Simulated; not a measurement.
# 4 CH3CH2OH in a periodic box: molecular dynamics, part 2 of 3

Aim: see how the packed molecules move, order and perhaps react. The start is relaxed first. Runs: 290 steps of 0.5 fs under a Langevin thermostat at 400 K; 380 steps of 0.75 fs under a Langevin thermostat at 400 K. The molecules were packed at random to 0.789 g/cm³.

DFT PBE+D3(BJ), plane waves, PAW, scalar-relativistic, no spin polarisation. The steps go on from the part before.

### 6 Frames and traces

One step in 12; energies are changes from step 0; msd is the mean square displacement from the start, the centre of mass held:

```tsv
time (fs)	T (K)	potential energy change (meV/atom)	msd H (Å²)	msd C (Å²)	msd O (Å²)
0.0	389	0.0	0.000	0.000	0.000
6.0	217	26.6	0.013	0.003	0.002
12.0	263	22.8	0.023	0.006	0.007
18.0	236	30.7	0.032	0.013	0.013
24.0	268	28.5	0.050	0.018	0.016
30.0	234	31.3	0.064	0.021	0.019
36.0	290	23.4	0.070	0.027	0.019
42.0	290	28.9	0.074	0.037	0.018
48.0	359	27.9	0.092	0.047	0.019
54.0	319	36.5	0.133	0.058	0.022
60.0	335	37.2	0.158	0.069	0.024
66.0	309	36.8	0.165	0.081	0.027
72.0	320	39.7	0.188	0.089	0.028
78.0	351	42.1	0.225	0.097	0.030
84.0	363	41.8	0.263	0.104	0.034
90.0	396	41.8	0.288	0.115	0.044
96.0	459	40.1	0.312	0.131	0.054
102.0	513	37.1	0.308	0.163	0.066
108.0	384	55.5	0.328	0.188	0.083
114.0	503	37.9	0.382	0.199	0.103
120.0	363	56.4	0.468	0.212	0.123
126.0	437	42.4	0.492	0.231	0.137
132.0	323	58.9	0.492	0.252	0.145
138.0	453	46.7	0.528	0.259	0.149
144.0	388	57.6	0.560	0.276	0.142
145.0	405	56.2	0.568	0.278	0.141
```

time (fs), T (K) and a bar:
```
      0.0        389 ###################
      6.5        184 
     12.5        274 ########
     19.0        206 ##
     25.0        243 #####
     31.5        240 #####
     38.0        279 #########
     44.0        280 #########
     50.5        328 #############
     56.5        307 ###########
     63.0        354 ################
     69.5        328 #############
     75.5        336 ##############
     82.0        308 ###########
     88.5        365 #################
     94.5        392 ###################
    101.0        489 ############################
    107.0        409 #####################
    113.5        509 ##############################
    120.0        363 ################
    126.0        437 #######################
    132.5        322 #############
    138.5        446 ########################
    145.0        405 ####################
```

Pair distribution over the second half of the run:

```tsv
r (Å)	g H–H	g C–H	g O–H
0.68	0.00	0.00	0.00
0.84	0.00	0.00	0.80
1.00	0.00	5.98	7.39
1.16	0.00	10.47	0.07
1.32	0.00	0.05	0.00
1.48	0.03	0.00	0.00
1.64	0.87	0.00	0.26
1.80	2.41	0.16	0.93
1.96	0.79	0.95	1.86
2.12	0.85	2.62	2.44
2.28	1.38	1.65	0.40
2.44	1.49	0.32	0.91
2.60	1.30	0.30	0.92
2.76	1.18	0.53	1.46
2.92	0.87	0.87	1.17
3.08	0.94	1.15	0.86
3.24	0.81	1.15	0.73
3.40	0.84	0.77	0.91
3.56	0.77	0.61	0.47
```

First peaks of g(r) (not always the tallest), and, where a minimum follows, the mean number of second-named atoms round a first-named one up to the next minimum:

```tsv
pair	peak (Å)	height	minimum (Å)	neighbours
H–H	1.80	2.4	2.04	1.7
C–H	1.08	13.9	1.40	2.5
O–H	1.00	7.4	1.24	1.0
```

Maxima of the velocity power spectrum (cm⁻¹, relative height; resolution about 460 cm⁻¹): 1380 (77), 2930 (41).

### 7 Snapshots as a file

Positions (Å) and forces (eV/Å):

```xyz
36
Lattice="7.294 0.000 0.000 0.000 7.294 0.000 0.000 0.000 7.294" Properties=species:S:1:pos:R:3:forces:R:3 pbc="T T T" time_fs=48.5 T=355 dE=1.0731
C     6.267    6.459    0.302    1.468   -0.630    0.711
C     6.787    6.680    1.778   -1.567   -0.437   -1.342
O     7.218    5.422    2.281    0.285   -0.184    0.268
H     8.210    5.392    2.491   -0.342    0.540   -0.148
H     7.533    7.485    1.756    0.312   -0.165    0.236
H     5.901    7.047    2.366    0.653   -0.167    0.112
H     6.164    7.354   -0.279   -0.441    0.829   -0.234
H     7.036    5.882   -0.227    0.309    0.097   -0.065
H     5.425    5.787    0.198   -0.739    0.033    0.384
C     2.777    1.681    6.462    1.900   -0.325   -1.368
C     2.650    0.244    6.946    0.836    2.616    1.536
O     3.188    0.264    8.293   -2.116   -0.085    0.800
H     4.112    0.147    8.266    2.160   -0.187   -0.361
H     1.618    0.078    7.059   -1.462   -0.997    0.078
H     3.174   -0.492    6.397    0.385   -0.907   -1.086
H     2.666    1.706    5.357   -0.584    0.244    0.381
H     2.159    2.403    7.003   -0.229   -0.124   -0.192
H     3.850    1.996    6.564   -0.575   -0.137    0.182
C     3.212    3.326    3.167   -0.008    0.738   -0.232
C     3.596    4.655    2.503    1.063    0.749   -1.071
O     2.547    5.640    2.694   -0.255   -0.784    0.678
H     2.765    6.517    2.290    0.256   -0.461   -0.497
H     4.572    5.130    2.900   -1.012   -0.953   -0.269
H     3.789    4.494    1.378   -0.373    0.148    1.150
H     3.881    2.509    2.932    0.569   -0.105   -0.425
H     3.277    3.430    4.246   -0.425    0.105    0.378
H     2.221    2.977    2.830    0.038    0.291    0.230
C     6.647    2.796    5.146    1.538    0.985    0.189
C     6.652    2.845    6.688   -0.134   -1.008    0.072
O     7.676    3.691    7.176    0.515    0.464   -0.051
H     7.521    4.071    8.081   -0.471   -0.335   -0.534
H     5.693    3.126    7.113   -0.611    0.380   -0.073
H     6.809    1.816    7.078    0.139    0.099   -0.120
H     6.058    2.068    4.612   -0.880   -0.521    0.383
H     6.429    3.791    4.722   -0.002   -0.117    0.056
H     7.676    2.536    4.809   -0.204    0.312    0.244
36
Lattice="7.294 0.000 0.000 0.000 7.294 0.000 0.000 0.000 7.294" Properties=species:S:1:pos:R:3:forces:R:3 pbc="T T T" time_fs=96.5 T=473 dE=1.4545
C     6.230    6.372    0.258   -0.379    0.475    0.320
C     6.854    6.486    1.656    0.140   -0.124   -0.230
O     6.978    5.173    2.231    1.028   -0.130    0.331
H     7.945    5.122    2.561   -0.780    0.069   -0.256
H     7.887    6.919    1.642   -0.803    0.173   -0.194
H     6.189    7.129    2.257    0.205   -0.064    0.455
H     5.648    7.320   -0.004    0.910   -0.993   -0.044
H     7.022    6.135   -0.443    0.011    0.293   -0.654
H     5.562    5.492    0.223   -0.080    0.389    0.126
C     3.104    1.817    6.529   -1.604   -0.558    0.897
C     2.812    0.332    6.971    1.319    2.330    0.437
O     3.197    0.118    8.372   -0.782    0.164   -0.876
H     4.156    0.130    8.362    0.647   -0.057    0.189
H     1.735    0.212    6.912   -0.083   -0.763   -0.167
H     3.501   -0.199    6.318   -0.638   -1.235   -0.186
H     2.390    2.054    5.716    0.337    0.129    0.193
H     2.853    2.454    7.409    0.241    0.007   -0.737
H     4.115    1.968    6.174    0.276    0.016    0.057
C     3.246    3.183    2.852    0.797    0.089   -0.856
C     3.503    4.600    2.292   -0.731    0.712    0.971
O     2.386    5.452    2.772    0.600   -0.151    0.075
H     2.528    6.347    2.376    0.137   -0.453   -0.093
H     4.509    5.068    2.557   -0.895   -0.669    0.380
H     3.501    4.675    1.228   -0.248   -0.364   -1.278
H     3.444    2.375    2.118    0.485    0.483    0.153
H     3.953    3.089    3.682   -0.545   -0.489    0.358
H     2.188    2.956    3.068    0.231    0.646    0.503
C     6.718    2.600    5.089   -0.251   -1.006   -0.635
C     6.636    2.756    6.574   -0.732   -1.837    2.191
O     7.537    3.748    7.042    0.048   -0.102   -0.559
H     7.430    4.064    7.970   -0.631   -0.441   -0.090
H     5.527    2.876    6.811    1.058    0.825    0.136
H     6.817    1.719    7.139    0.089    1.606   -1.053
H     5.842    1.966    4.727    1.000    0.635    0.267
H     6.679    3.572    4.612   -0.227    0.448   -0.261
H     7.658    2.132    4.746   -0.147   -0.054    0.127
36
Lattice="7.294 0.000 0.000 0.000 7.294 0.000 0.000 0.000 7.294" Properties=species:S:1:pos:R:3:forces:R:3 pbc="T T T" time_fs=145.0 T=405 dE=2.0235
C     6.377    6.370    0.150   -1.720    0.666   -1.792
C     6.872    6.382    1.545    2.139    0.563    0.442
O     7.124    5.080    2.087    0.184   -0.238    0.232
H     8.057    5.073    2.525   -0.871    0.542   -0.492
H     7.855    6.917    1.516   -0.334   -0.051    0.159
H     6.248    7.025    2.182   -0.318   -0.251    0.452
H     6.273    7.431   -0.266    0.453   -1.110    0.501
H     6.939    5.722   -0.564   -0.162    0.673    0.458
H     5.323    5.980    0.113    0.454   -0.090   -0.068
C     3.501    1.700    6.487   -1.250   -1.536    0.780
C     2.851    0.511    7.299    1.514    0.646   -2.293
O     3.527    0.341    8.521    1.355   -1.043    0.952
H     4.457   -0.018    8.403   -1.222    0.529   -0.164
H     1.837    0.734    7.635   -0.427   -0.477   -0.690
H     3.105   -0.290    6.512   -1.383   -0.090    1.477
H     2.938    1.906    5.553    0.611   -0.156    0.314
H     3.504    2.535    7.139   -0.003    1.300    0.407
H     4.516    1.319    6.411    0.213    0.388   -0.829
C     3.266    3.196    2.778    0.090    0.924    0.659
C     3.212    4.585    2.072   -1.627   -1.585    1.853
O     2.347    5.447    2.852    0.528    1.325    0.098
H     2.608    6.336    2.463   -0.549   -0.491    0.574
H     4.176    5.004    2.090    1.614    0.558   -0.331
H     2.729    4.632    1.125    0.179   -0.732   -1.499
H     3.540    2.393    2.091    0.764    0.082    0.174
H     3.923    3.322    3.718   -0.662   -0.521   -1.420
H     2.279    2.843    3.130   -0.086    0.520    0.003
C     6.984    2.250    5.323    0.778   -1.139    0.183
C     6.521    2.833    6.641   -2.556    0.360   -0.390
O     7.419    3.866    6.928    0.710   -0.763    0.536
H     7.409    4.156    7.868   -0.446   -0.139    0.318
H     5.392    3.288    6.453    2.405   -0.831    0.528
H     6.340    1.975    7.418    0.653    1.491   -0.612
H     6.133    1.808    4.786    0.349   -0.261   -0.120
H     7.445    3.019    4.721   -0.223    0.725   -0.414
H     7.864    1.540    5.452   -1.158    0.211    0.013
```

On run 1: Against a set 400 K the second half averages 399 K with a spread of 52 K (in equilibrium 36 atoms would scatter by about 54 K, over a far longer run). Over the second half H atoms stand 0.6 Å (root mean square) from where they began, and the farthest move is 1.4 Å.

### 8 Run 2

380 steps of 0.75 fs under a Langevin thermostat at 400 K, starting from the last frame of an earlier run, with new velocities.

input.yaml reads:

```yaml
accuracy: low
crystal:
  lattice:
    - [7.293633, 0.0, 0.0]
    - [0.0, 7.293633, 0.0]
    - [0.0, 0.0, 7.293633]
  atoms:
    - { symbol: C, position: [0.87425494, 0.87338847, 0.0205759] }
    - { symbol: C, position: [0.94215691, 0.87496239, 0.21184929] }
    - { symbol: O, position: [0.9766974, 0.69652689, 0.2861843] }
    - { symbol: H, position: [1.1046526, 0.69557096, 0.34619336] }
    - { symbol: H, position: [1.07691411, 0.94832996, 0.20792469] }
    - { symbol: H, position: [0.85659136, 0.96310839, 0.29909902] }
    - { symbol: H, position: [0.86002802, 1.0187971, -0.03651199] }
    - { symbol: H, position: [0.95142176, 0.78446802, -0.07726817] }
    - { symbol: H, position: [0.72986216, 0.81984165, 0.01551556] }
    - { symbol: C, position: [0.47995765, 0.23311814, 0.88944115] }
    - { symbol: C, position: [0.39082806, 0.07000294, 1.00072743] }
    - { symbol: O, position: [0.48354055, 0.0466887, 1.16831694] }
    - { symbol: H, position: [0.61105472, -0.00253858, 1.15210397] }
    - { symbol: H, position: [0.25188562, 0.10063914, 1.04676396] }
    - { symbol: H, position: [0.42570548, -0.03978982, 0.89279591] }
    - { symbol: H, position: [0.40280795, 0.26132088, 0.76130334] }
    - { symbol: H, position: [0.48042712, 0.34758588, 0.97883995] }
    - { symbol: H, position: [0.61910766, 0.18088683, 0.87897887] }
    - { symbol: C, position: [0.44784431, 0.43821634, 0.38082665] }
    - { symbol: C, position: [0.44034745, 0.62856288, 0.2841522] }
    - { symbol: O, position: [0.32182391, 0.74679042, 0.39102302] }
    - { symbol: H, position: [0.35761259, 0.86866797, 0.3377144] }
    - { symbol: H, position: [0.57258873, 0.68603969, 0.28657472] }
    - { symbol: H, position: [0.37416291, 0.63513272, 0.15428274] }
    - { symbol: H, position: [0.48531604, 0.32805584, 0.28664537] }
    - { symbol: H, position: [0.53780589, 0.45549797, 0.5096855] }
    - { symbol: H, position: [0.31252164, 0.38979643, 0.42912058] }
    - { symbol: C, position: [0.95756472, 0.308511, 0.72978057] }
    - { symbol: C, position: [0.8940995, 0.38838198, 0.91052771] }
    - { symbol: O, position: [1.01722843, 0.53004607, 0.94982808] }
    - { symbol: H, position: [1.01586432, 0.56976082, 1.07875669] }
    - { symbol: H, position: [0.73920538, 0.45082277, 0.88473553] }
    - { symbol: H, position: [0.86925111, 0.27074093, 1.01707408] }
    - { symbol: H, position: [0.84089854, 0.24781381, 0.65619091] }
    - { symbol: H, position: [1.02075412, 0.41390732, 0.64721617] }
    - { symbol: H, position: [1.07823572, 0.21115159, 0.74743805] }
basis:
  ecutwfc: 420.0
kpoints:
  mp_grid: { grid: [1, 1, 1] }
hamiltonian:
  xc: pbe
  dispersion: d3bj
scf:
  occupations: { method: fermi_dirac, width: 0.02 }
  lower_state_search: "off"
md:
  timestep: 0.75
  n_steps: 380
  ensemble: nvt_langevin
  temperature: 400.0
  initial_velocities: maxwell_boltzmann
  seed: 711004
  friction: 0.005
```

Run with:

```sh
> dft run input.yaml --threads 1 --pin off --max-ram 3072MiB --backend cpu --events-out ev --progress --plain --runs-dir out
```

Standard output, cut to the lines that bear on the results:

```text
Warning: md: disabling space-group detection — thermal motion breaks the input geometry's symmetry, so no spatial operation reduces the k-mesh or symmetrises the density; time reversal is kept, so that k and −k are solved as one point where they differ and the mesh holds both, and exact [...]
Warning: RAYON_NUM_THREADS=1 ignored (pool sized by the plan → 1); use --threads N
[...]
Pseudopotentials: kind: paw
Pseudopotential: C, paw, valence charge 4, recommended cutoff 420 eV (normal), C.paw
Pseudopotential: O, paw, valence charge 6, recommended cutoff 420 eV (normal), O.paw
[...]
md step     2: t =     1.50 fs  T =   446.4 K  F+E_penalty+E_count = -4661.39879134 eV  E_kin = 2.077211 eV  (8 SCF iters, 3 dispersion substeps)
[...]
md step     4: t =     3.00 fs  T =   457.1 K  F+E_penalty+E_count = -4661.41423139 eV  E_kin = 2.127102 eV  (8 SCF iters, 3 dispersion substeps)
[...]
md step     6: t =     4.50 fs  T =   422.0 K  F+E_penalty+E_count = -4661.32135125 eV  E_kin = 1.963697 eV  (6 SCF iters, 3 dispersion substeps)
[...]
md step     8: t =     6.00 fs  T =   436.3 K  F+E_penalty+E_count = -4661.36676581 eV  E_kin = 2.030323 eV  (6 SCF iters, 3 dispersion substeps)
md step     9: t =     6.75 fs  T =   450.5 K  F+E_penalty+E_count = -4661.43850544 eV  E_kin = 2.096349 eV  (6 SCF iters, 3 dispersion substeps)
```

### 9 The output, continued: dynamics from the last frame of the run before

Output, continued, cut to the lines that bear on the results:

```text
md step    10: t =     7.50 fs  T =   452.5 K  F+E_penalty+E_count = -4661.45497294 eV  E_kin = 2.105694 eV  (8 SCF iters, 3 dispersion substeps)
[...]
md step    25: t =    18.75 fs  T =   492.5 K  F+E_penalty+E_count = -4661.48929625 eV  E_kin = 2.291588 eV  (6 SCF iters, 3 dispersion substeps)
[...]
md step    40: t =    30.00 fs  T =   488.4 K  F+E_penalty+E_count = -4661.52039749 eV  E_kin = 2.272490 eV  (8 SCF iters, 3 dispersion substeps)
[...]
  atom   3  O      1.51684606     0.90873851     0.33021163
  atom   4  H     -1.40308338     0.23691791    -1.10429408
  atom   5  H     -0.31074388    -1.03242017     0.37241707
  atom   6  H      1.09507291     0.80862330    -1.85469522
  atom   7  H      0.27522476    -0.86008016     0.50937437
  atom   8  H     -0.38898884    -0.40889681     1.73198106
[...]
--- MD trajectory: 380 steps, t = 0.0 → 285.0 fs ---
  final state: T = 354.8 K   F+E_penalty+E_count = -4661.54052362 eV   E_kin = 1.651148 eV
```

Wall time 13 min (1 thread of an Arm CPU, shared host); peak memory 0.4 GiB.

### 10 What the atoms did

One step in 15; energies are changes from step 0; msd is the mean square displacement from the start, the centre of mass held:

```tsv
time (fs)	T (K)	potential energy change (meV/atom)	msd H (Å²)	msd C (Å²)	msd O (Å²)
0.0	389	0.0	0.000	0.000	0.000
11.2	412	-2.5	0.058	0.008	0.009
22.5	438	-1.6	0.070	0.027	0.039
33.8	441	-0.8	0.157	0.052	0.090
45.0	482	-5.3	0.240	0.092	0.148
56.2	520	-13.7	0.391	0.143	0.216
67.5	406	0.3	0.478	0.210	0.289
78.8	413	-9.4	0.723	0.259	0.328
90.0	358	-6.3	0.856	0.313	0.355
101.2	379	-3.1	0.985	0.382	0.355
112.5	310	3.2	1.156	0.453	0.342
123.8	387	-7.4	1.342	0.531	0.294
135.0	442	-14.4	1.524	0.614	0.270
146.2	409	-5.1	1.637	0.729	0.252
157.5	404	-9.2	1.790	0.813	0.215
168.8	404	-6.1	2.000	0.895	0.205
180.0	434	-12.5	2.094	1.013	0.198
191.2	386	-7.4	2.155	1.101	0.200
202.5	465	-13.5	2.405	1.205	0.210
213.8	430	-8.5	2.613	1.332	0.246
225.0	453	-18.6	2.824	1.452	0.266
236.2	463	-12.7	2.974	1.595	0.285
247.5	444	-11.8	3.313	1.704	0.302
258.8	402	-12.9	3.396	1.809	0.315
270.0	421	-16.0	3.594	1.861	0.364
281.2	410	-16.4	3.736	1.948	0.401
285.0	355	-11.0	3.798	1.978	0.404
```

time (fs), T (K) and a bar:
```
      0.0        389 ###########
     12.8        487 ###########################
     24.8        445 ####################
     37.5        478 ##########################
     49.5        444 ####################
     62.2        451 #####################
     74.2        458 ######################
     87.0        392 ###########
     99.0        400 #############
    111.8        322 
    123.8        387 ###########
    136.5        398 ############
    148.5        383 ##########
    161.2        415 ###############
    173.2        400 #############
    186.0        504 ##############################
    198.0        486 ###########################
    210.8        461 #######################
    222.8        486 ###########################
    235.5        486 ###########################
    247.5        444 ####################
    260.2        365 #######
    272.2        325 
    285.0        355 #####
```

Pair distribution over the second half of the run:

```tsv
r (Å)	g H–H	g C–H	g O–H
0.68	0.00	0.00	0.00
0.84	0.00	0.00	1.19
1.00	0.00	6.20	6.89
1.16	0.00	10.19	0.24
1.32	0.00	0.14	0.00
1.48	0.00	0.00	0.17
1.64	0.96	0.00	0.50
1.80	2.50	0.09	0.43
1.96	0.65	1.02	1.33
2.12	0.51	2.66	2.41
2.28	0.85	1.58	0.74
2.44	1.34	0.23	0.48
2.60	1.23	0.39	0.97
2.76	0.92	0.36	1.26
2.92	0.92	0.47	1.03
3.08	1.25	0.59	0.99
3.24	1.17	0.72	1.13
3.40	1.02	0.78	1.32
3.56	1.04	1.02	1.03
```

First peaks of g(r) (not always the tallest), and, where a minimum follows, the mean number of second-named atoms round a first-named one up to the next minimum:

```tsv
pair	peak (Å)	height	minimum (Å)	neighbours
H–H	1.80	2.5	2.04	1.6
C–H	1.08	13.7	1.40	2.5
O–H	1.00	6.9	1.24	1.0
```

(Part 2 of 3 ends here.)
